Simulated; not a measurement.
**Alloy of ZnGa2O4 and ZnAl2O4 (2 of 4 Ga sites exchanged), 14 atoms with displaced atoms**

Wanted: the effect of changed settings on energy, forces, pressure and convergence.

Method: density functional theory, PAW datasets, plane waves.

### Step 1. The starting cell

14 atoms (2 Zn, 2 Al, 2 Ga, 8 O); a = 5.799 Å, b = 5.799 Å, c = 5.799 Å, α = 60.00°, β = 60.00°, γ = 60.00°. All atoms were shaken off their sites by about 0.04 Å along each axis.

### Step 2. Single point with PBEsol

File in.yaml:

```yaml
crystal:
  lattice:
    - [0.000000, 4.100229, 4.100229]
    - [4.100229, 0.000000, 4.100229]
    - [4.100229, 4.100229, 0.000000]
  atoms:
    - { symbol: Zn, position: [0.122597, 0.118317, 0.121448] }
    - { symbol: Zn, position: [0.886580, 0.881473, 0.858319] }
    - { symbol: Al, position: [0.486612, 0.510067, 0.491605] }
    - { symbol: Al, position: [0.492211, 0.509289, 0.007683] }
    - { symbol: Ga, position: [0.486554, 0.001577, 0.514079] }
    - { symbol: Ga, position: [0.991580, 0.514336, 0.503055] }
    - { symbol: O, position: [0.262489, 0.249899, 0.263663] }
    - { symbol: O, position: [0.261200, 0.263734, 0.711159] }
    - { symbol: O, position: [0.258301, 0.709747, 0.263245] }
    - { symbol: O, position: [0.722430, 0.258348, 0.259758] }
    - { symbol: O, position: [0.730032, 0.724154, 0.299420] }
    - { symbol: O, position: [0.737670, 0.734607, 0.730594] }
    - { symbol: O, position: [0.738334, 0.282571, 0.740327] }
    - { symbol: O, position: [0.301705, 0.744180, 0.721262] }
kpoints:
  mp_grid: { grid: [2, 2, 2], shift: [0.5, 0.5, 0.5] }
hamiltonian:
  xc: pbesol
scf:
  occupations: { method: fermi_dirac, width: 0.01 }
output:
  forces: true
  eigenvalues: true
  stress: true
  populations: true
```

Run with:

```console
> dft run in.yaml --threads 8 --pin off --max-ram 13300MiB --runs-dir r --events-out ev --progress --plain
```

The log of the run:

```text
Pseudopotentials: kind: paw
Functional definition: PBEsol
  exchange = pbesol_x
  correlation = pbesol_c
Crystal: 14 atoms, lattice volume = 137.865 Å³
Basis set: ecut = 420 eV, 2733 PW (Γ), exchange–correlation on 80×80×80 points (8 copies of the dense FFT grid, shifted against one another)
Bands: 66, of which v1, the nominal top of the filled ones, is band 52 counted from 1 (51 counted from 0)
Symmetry: 1 space group operations
Space group: P1 (ITA 1), of the structure as read, at distance tolerance 5.2e-5 Å
k-points: 4 of 8 (time reversal used)
Non-local potential: Zn, projectors of the file, l = 0: 2, l = 1: 2, l = 2: 3, l = 3: 1
Non-local potential: Al, projectors of the file, l = 0: 2, l = 1: 2, l = 2: 1
Non-local potential: Ga, projectors of the file, l = 0: 2, l = 1: 2, l = 2: 3, l = 3: 1
Non-local potential: O, projectors of the file, l = 0: 2, l = 1: 2, l = 2: 1
PAW form: soft (Blöchl's): semilocal exchange-correlation on the pseudo side does not see the compensation charge
PAW frozen core: Zn, regenerated for the run's functional, and the local potential with it (the file was generated under x = pbe(κ = 0.804, μ = 0.2195149727645171), c = pbe(β = 0.06672455060314922))
PAW frozen core: Al, regenerated for the run's functional, and the local potential with it (the file was generated under x = pbe(κ = 0.804, μ = 0.2195149727645171), c = pbe(β = 0.06672455060314922))
PAW frozen core: Ga, regenerated for the run's functional, and the local potential with it (the file was generated under x = pbe(κ = 0.804, μ = 0.2195149727645171), c = pbe(β = 0.06672455060314922))
PAW frozen core: O, regenerated for the run's functional, and the local potential with it (the file was generated under x = pbe(κ = 0.804, μ = 0.2195149727645171), c = pbe(β = 0.06672455060314922))
PAW one-centre angular grid: Zn, 590 points (default); XC on 64 Gauss nodes
PAW one-centre angular grid: Al, 110 points (default); XC on 64 Gauss nodes
PAW one-centre angular grid: Ga, 590 points (default); XC on 64 Gauss nodes
PAW one-centre angular grid: O, 110 points (default); XC on 64 Gauss nodes
Initial density: superposition of atomic densities (neutral atoms: chi_scale 0, normalization atom), corrected by the library's trained network
Initial wavefunctions: pseudopotential atomic-orbital guess
Functional: x = pbesol(κ = 0.804, μ = 0.12345679012345678), c = pbesol(β = 0.046)
SCF iter   1: F=—  HF=-19594.449570 eV  |F-HF|=—  |Δ(HF+E_count)|=         —  Δρ=1.64e-2  dr2=2.82e-1  ethr=1.77e-3  ⟨swp⟩=6.2  Hψ=1079  notcnv=0  defer=10
preconditioner: auto → Resta (q_TF=auto, 2.603 Å⁻¹)  ε∞=4.9  [insulator: Δε(μ)=3.995 eV  Ē_g=16.229 eV  σ=0.010 eV  W_gap=1.00  n_scr=50 (ndim 8)  ℏωp=32.3 eV  f_vac=0.004  D(μ)=0.00/eV (n_scr^D=0)  ε∞_Penn≈4.9]
SCF iter   2: F=—  HF=-19594.366940 eV  |F-HF|=—  |Δ(HF+E_count)|=   8.26e-2  Δρ=2.20e-3  dr2=3.89e-3  ethr=2.71e-4  ⟨swp⟩=2.8  Hψ=525  notcnv=0  defer=23
SCF iter   3: F=—  HF=-19594.366722 eV  |F-HF|=—  |Δ(HF+E_count)|=   2.19e-4  Δρ=1.21e-3  dr2=1.29e-3  ethr=3.74e-6  ⟨swp⟩=2.0  Hψ=450  notcnv=0  defer=23
SCF iter   4: F=—  HF=-19594.366852 eV  |F-HF|=—  |Δ(HF+E_count)|=   1.30e-4  Δρ=4.98e-4  dr2=2.27e-4  ethr=1.24e-6  ⟨swp⟩=2.0  Hψ=446  notcnv=0  defer=23
SCF iter   5: F=—  HF=-19594.366749 eV  |F-HF|=—  |Δ(HF+E_count)|=   1.03e-4  Δρ=1.15e-4  dr2=1.77e-5  ethr=2.18e-7  ⟨swp⟩=2.0  Hψ=430  notcnv=0  defer=23
SCF iter   6: F=—  HF=-19594.366758 eV  |F-HF|=—  |Δ(HF+E_count)|=   8.68e-6  Δρ=9.21e-5  dr2=7.07e-6  ethr=1.70e-8  ⟨swp⟩=2.0  Hψ=417  notcnv=0  defer=23
SCF iter   7: F=—  HF=-19594.366758 eV  |F-HF|=—  |Δ(HF+E_count)|=   5.15e-7  Δρ=1.46e-5  dr2=1.84e-7  ethr=6.80e-9  ⟨swp⟩=2.0  Hψ=417  notcnv=0  defer=23
SCF iter   8: F=-19594.366758 eV  HF=-19594.366758 eV  |F-HF|=2.43e-8  |Δ(HF+E_count)|=   1.33e-7  Δρ=8.24e-6  dr2=7.36e-8  ethr=9.62e-11  ⟨swp⟩=11.0  Hψ=1141  notcnv=0
SCF 1 converged in 8 iterations: F = -19594.366758 eV  dr2 = 7.36e-8
SCF converged after 8 iterations
Free energy (F): -19594.366758 eV
Harris-Foulkes:  -19594.366758 eV  (|F-HF|=2.43e-8)
Internal energy: -19594.366758 eV  (E = F + TS)
E sigma→0 (E₀):  -19594.366758 eV
Fermi energy:    10.105127 eV
--- Per-component energies (eV) ---
  E_band       = 91.253154
  E_kinetic    = 1963.045319
  E_local      = -9955.283400  (includes V_loc(G=0)·N_el)
  E_nonlocal   = 2517.382454
  E_hartree    = 4277.923223
  E_xc         = -1072.302235
  E_vxc        = -1031.970853  (∫ρ·V_xc dr)
  E_paw        = -9639.732152  (= ΣΔE_a)
  E_vpaw       = -1957.786257  (= ΣTr[D̂ρ^β])
  E_aug_tail   = 0.019149  (compensation charges beyond the density's cutoff)
  E_ewald      = -7689.060364
  E_core_change = 3.641247  (= ΣΔE_core)
  E_smearing   = -0.000000  (= −TS)
  E_closure    = 0.000000  (closes the sum)
  Σ components = -19594.366758   (vs F -19594.366758, Δ=0.00e0)
--- Forces (eV/Å), atoms counted from 1 ---
  atom   1  Zn     0.57774317     0.14993583     0.63686935
  atom   2  Zn     0.52222358     0.24154612    -0.67082333
  atom   3  Al    -0.35558417     2.13815296     0.64468454
  atom   4  Al    -2.14351748     0.27723158    -0.69578969
  atom   5  Ga    -1.16704729    -0.89228525     1.85198567
  atom   6  Ga    -1.93238760    -0.32341388    -1.69429172
  atom   7  O      0.38144488    -0.51720955     1.32693388
  atom   8  O      0.94100500     0.33470879     0.79308537
  atom   9  O     -0.53974246     0.28389804     0.94354329
  atom  10  O      1.24062427    -1.38307860    -0.33834188
  atom  11  O     -1.01640752    -1.37694512     0.82996695
  atom  12  O      2.22534087     1.29791977    -0.17957015
  atom  13  O      0.91462574    -0.63855431    -0.40904592
  atom  14  O      0.35167002     0.40810627    -3.03922263
  max |Σ_I F_I| component: 1.63e-5 eV/Å
--- Stress (GPa, compression-positive) ---
        4.515343      -2.469744      -0.584861
       -2.469744       3.105845      -0.427387
       -0.584858      -0.427387       5.048816
  P = ⅓ Tr σ = 4.2233 GPa (42.233 kbar)
--- Band table (eV) ---
  k-point 0: bands = ["-11.1118", "-10.1111", "-9.6106", "-9.5381", "-8.9678", "-8.7723", "-8.5859", "-8.3249", "-4.4590", "-4.4389", "-4.3931", "-4.3237", "-4.2489", "-4.2137", "-4.1739", "-4.0389", "-3.9204", "-3.5819", "1.1908", "1.5023", "1.7800", "1.9912", "2.1698", "2.4717", "2.8275", "3.2424", "3.3940", "3.4994", "3.5994", "3.7151", "3.8267", "3.8687", "3.8848", "4.4673", "4.5754", "4.9284", "5.0832", "5.1247", "5.7365", "5.7787", "5.8701", "6.3926", "6.7187", "6.8681", "6.9560", "7.1450", "7.2590", "7.3372", "7.4853", "7.5914", "8.0302", "8.0563", "12.1533", "14.4416", "15.0636", "15.2629", "15.6618", "16.0861", "16.3746", "16.5366", "17.5084", "18.4724", "18.6982", "19.1109", "19.3132", "19.6313"]
  k-point 1: bands = ["-10.8015", "-10.3791", "-9.6337", "-9.5621", "-9.0461", "-8.8339", "-8.5690", "-8.3202", "-4.4618", "-4.4371", "-4.3926", "-4.3074", "-4.2728", "-4.2239", "-4.1796", "-4.0405", "-3.9719", "-3.5789", "1.5867", "1.8052", "2.0257", "2.3378", "2.5596", "2.9652", "3.1141", "3.2089", "3.2803", "3.5540", "3.6073", "3.7327", "3.8934", "3.9329", "4.0492", "4.2456", "4.4922", "4.6394", "4.9644", "5.1513", "5.3320", "5.4853", "5.7936", "6.0434", "6.2109", "6.2753", "6.4762", "6.8253", "6.9409", "7.0974", "7.3151", "7.5121", "7.5994", "7.9470", "13.7899", "14.6921", "15.1581", "16.3781", "16.7012", "16.8002", "17.0514", "17.7197", "18.0186", "18.5470", "18.7917", "19.0691", "19.4412", "19.6950"]
  k-point 2: bands = ["-10.7894", "-10.3310", "-9.7236", "-9.5406", "-9.0333", "-8.8306", "-8.5978", "-8.3371", "-4.3265", "-4.3065", "-4.2950", "-4.2648", "-4.2459", "-4.2342", "-4.1300", "-4.0869", "-4.0020", "-3.9789", "1.6189", "1.8793", "2.0024", "2.3048", "2.4073", "2.9712", "3.1503", "3.2952", "3.4263", "3.5148", "3.6394", "3.7425", "3.7812", "3.9585", "4.1137", "4.3146", "4.5644", "4.7392", "4.8561", "5.0492", "5.3194", "5.4099", "5.6870", "6.0408", "6.1363", "6.3651", "6.5666", "6.7907", "6.9100", "7.1237", "7.2649", "7.4483", "7.7075", "7.9410", "13.7732", "14.6878", "15.1532", "16.2886", "16.4617", "16.8152", "17.1323", "17.7316", "18.1247", "18.8121", "19.0015", "19.1053", "19.4383", "19.7437"]
  k-point 3: bands = ["-10.7712", "-10.3872", "-9.6444", "-9.5465", "-9.0585", "-8.8524", "-8.5831", "-8.3411", "-4.3267", "-4.3055", "-4.2975", "-4.2666", "-4.2450", "-4.2335", "-4.1510", "-4.0715", "-4.0313", "-3.9427", "1.7059", "1.7871", "2.1314", "2.3045", "2.3712", "2.9678", "2.9971", "3.3187", "3.3620", "3.5561", "3.6400", "3.7536", "3.8546", "3.9711", "4.0930", "4.2197", "4.5155", "4.7287", "4.8510", "5.0900", "5.2782", "5.4850", "5.7289", "6.1101", "6.2759", "6.3917", "6.6010", "6.7588", "6.8368", "7.0136", "7.2679", "7.4721", "7.6024", "7.9934", "13.7861", "14.6665", "15.2439", "16.1994", "16.4934", "16.7991", "17.1610", "17.7058", "18.0229", "18.8309", "19.0072", "19.1858", "19.4687", "19.6871"]
--- Löwdin populations: 14 sites ---
  site symbol       q [e]
     0     Zn     10.4841
     1     Zn     10.5119
     2     Al      1.8149
     3     Al      1.8218
     4     Ga     12.0690
     5     Ga     12.0722
     6      O      6.8166
     7      O      6.8011
     8      O      6.8390
     9      O      6.8536
    10      O      6.8013
    11      O      6.7899
    12      O      6.8524
    13      O      6.8259
  spilling = 0.006214 (of n_electrons = 104.000000)
```

Run time: 0.7 s. Hardware: 8 threads of Intel Xeon 6975P-C, shared host; peak memory 0.59 GiB.

Spacing of the frontier levels at a 2×2×2 mesh: 4.10 eV (8.056 to 12.153 eV).

### Step 3. Run again with 4 extra bands

Edit in.yaml of step 2 so:

```diff
@@ -26,2 +26,4 @@
   occupations: { method: fermi_dirac, width: 0.01 }
+  max_iter: 80
+  n_extra_bands: 4
 output:
@@ -30,2 +32,5 @@
   stress: true
-  populations: true
+  write_density: true
+  write_potential: true
+  elf: true
+  volumetric_format: npy
```

Run with:

```console
> dft run in.yaml --threads 8 --pin off --max-ram 13300MiB --runs-dir r --events-out ev --progress --plain
```

The log of the run, shortened:

```text
scf.n_extra_bands = 4 over 52 filled bands (N_el = 104.0): the run solves 56 bands
Pseudopotentials: kind: paw
Functional definition: PBEsol
[...]
Crystal: 14 atoms, lattice volume = 137.865 Å³
Basis set: ecut = 420 eV, 2733 PW (Γ), exchange–correlation on 80×80×80 points (8 copies of the dense FFT grid, shifted against one another)
Bands: 56, of which v1, the nominal top of the filled ones, is band 52 counted from 1 (51 counted from 0)
[...]
  atom   5  Ga    -1.16704363    -0.89228293     1.85201403
  atom   6  Ga    -1.93238999    -0.32339236    -1.69427530
  atom   7  O      0.38145587    -0.51721373     1.32695070
  atom   8  O      0.94100775     0.33469821     0.79310653
[...]
--- Stress (GPa, compression-positive) ---
        4.515308      -2.469829      -0.584862
       -2.469830       3.105840      -0.427381
       -0.584859      -0.427381       5.048734
  P = ⅓ Tr σ = 4.2233 GPa (42.233 kbar)
--- Band table (eV) ---
[...]
```

Run time: 0.7 s. Hardware: 8 threads of Intel Xeon 6975P-C, shared host; peak memory 0.57 GiB.

Against the first run: energy 0.0 meV/atom; forces by 0.000 eV/Å rms; pressure 0.00 GPa; frontier spacing 4.10 eV (base 4.10).

### Step 4. Run again with cutoff 480 eV

Edit in.yaml of step 3 so:

```diff
@@ -22,2 +22,3 @@
   mp_grid: { grid: [2, 2, 2], shift: [0.5, 0.5, 0.5] }
+basis: { ecutwfc: 480 }
 hamiltonian:
@@ -27,3 +28,2 @@
   max_iter: 80
-  n_extra_bands: 4
 output:
@@ -32,5 +32 @@
   stress: true
-  write_density: true
-  write_potential: true
-  elf: true
-  volumetric_format: npy
```

Run with:

```console
> dft run in.yaml --threads 8 --pin off --max-ram 13300MiB --runs-dir r --events-out ev --progress --plain
```

The log of the run, shortened:

```text
Pseudopotentials: kind: paw
Functional definition: PBEsol
[...]
Crystal: 14 atoms, lattice volume = 137.865 Å³
Basis set: ecut = 480 eV, 3287 PW (Γ), exchange–correlation on 90×90×90 points (8 copies of the dense FFT grid, shifted against one another)
Bands: 66, of which v1, the nominal top of the filled ones, is band 52 counted from 1 (51 counted from 0)
Symmetry: 1 space group operations
[...]
  atom   5  Ga    -1.16794308    -0.89230109     1.85254364
  atom   6  Ga    -1.93352057    -0.32268594    -1.69494381
  atom   7  O      0.38299136    -0.51676594     1.32756752
  atom   8  O      0.94085831     0.33408800     0.79350447
[...]
--- Stress (GPa, compression-positive) ---
        4.521156      -2.483454      -0.591278
       -2.483454       3.117231      -0.430699
       -0.591274      -0.430699       5.050665
  P = ⅓ Tr σ = 4.2297 GPa (42.297 kbar)
--- Band table (eV) ---
[...]
```

It took 0.6 s on 8 threads of Intel Xeon 6975P-C, shared host; peak memory 0.61 GiB.

Against the first run: energy -4.1 meV/atom; forces by 0.001 eV/Å rms; pressure +0.01 GPa; frontier spacing 4.10 eV (base 4.10).

### Step 5. Variant: starting moment 1 μB

Edit in.yaml of step 4 so:

```diff
@@ -22,8 +22,10 @@
   mp_grid: { grid: [2, 2, 2], shift: [0.5, 0.5, 0.5] }
-basis: { ecutwfc: 480 }
 hamiltonian:
   xc: pbesol
+magnetization:
+  spin_polarized: true
+  initial_magnetization: 1
 scf:
   occupations: { method: fermi_dirac, width: 0.01 }
-  max_iter: 80
+  max_iter: 70
 output:
@@ -32 +34,5 @@
   stress: true
+  write_density: true
+  write_potential: true
+  elf: true
+  volumetric_format: npy
```

Run with:

```console
> dft run in.yaml --threads 8 --pin off --max-ram 13300MiB --runs-dir r --events-out ev --progress --plain
```

The log of the run, shortened:

```text
Pseudopotentials: kind: paw
Functional definition: PBEsol
[...]
Crystal: 14 atoms, lattice volume = 137.865 Å³
Basis set: ecut = 420 eV, 2733 PW (Γ), exchange–correlation on 80×80×80 points (8 copies of the dense FFT grid, shifted against one another)
Bands: 67, of which v1, the nominal top of the filled ones, is band 52 counted from 1 (51 counted from 0)
Symmetry: 1 space group operations
Space group: P1 (ITA 1), of the structure as read, at distance tolerance 5.2e-5 Å
Magnetic group: BNS 1.1 (UNI 1), of the structure as read, at distance tolerance 5.2e-5 Å
[...]
WARN: the starting moments were not kept: the SCF closed with an absolute magnetisation of 4.9e-6 μB, where they sum to 1 μB in size (14 sites). That is at most 0.1 of that sum. Measured as dr2_m measures the in/out step, that magnetisation stands 2.1e-12 eV from none, at or under the [...]
  atom   3  Al    -0.35558333     2.13810629     0.64465743
  atom   4  Al    -2.14346955     0.27722520    -0.69578557
  atom   5  Ga    -1.16705352    -0.89228092     1.85202334
  atom   6  Ga    -1.93240127    -0.32338910    -1.69426623
  atom   7  O      0.38145804    -0.51720251     1.32695749
  atom   8  O      0.94099591     0.33469155     0.79310940
[...]
--- Stress (GPa, compression-positive) ---
        4.515454      -2.469825      -0.584864
       -2.469826       3.105967      -0.427390
       -0.584861      -0.427390       5.048881
  P = ⅓ Tr σ = 4.2234 GPa (42.234 kbar)
--- Band table (eV; the first three rows and the last of 8) ---
[...]
```

Run time: 1.7 s. Hardware: 8 threads of Intel Xeon 6975P-C, shared host; peak memory 0.72 GiB.

The moments did not stay on the atoms that were seeded.

Compared with the base run, energy 0.0 meV/atom; forces by 0.000 eV/Å rms; pressure 0.00 GPa; frontier spacing 4.10 eV (base 4.10).

(Continued in part 2 of 3.)
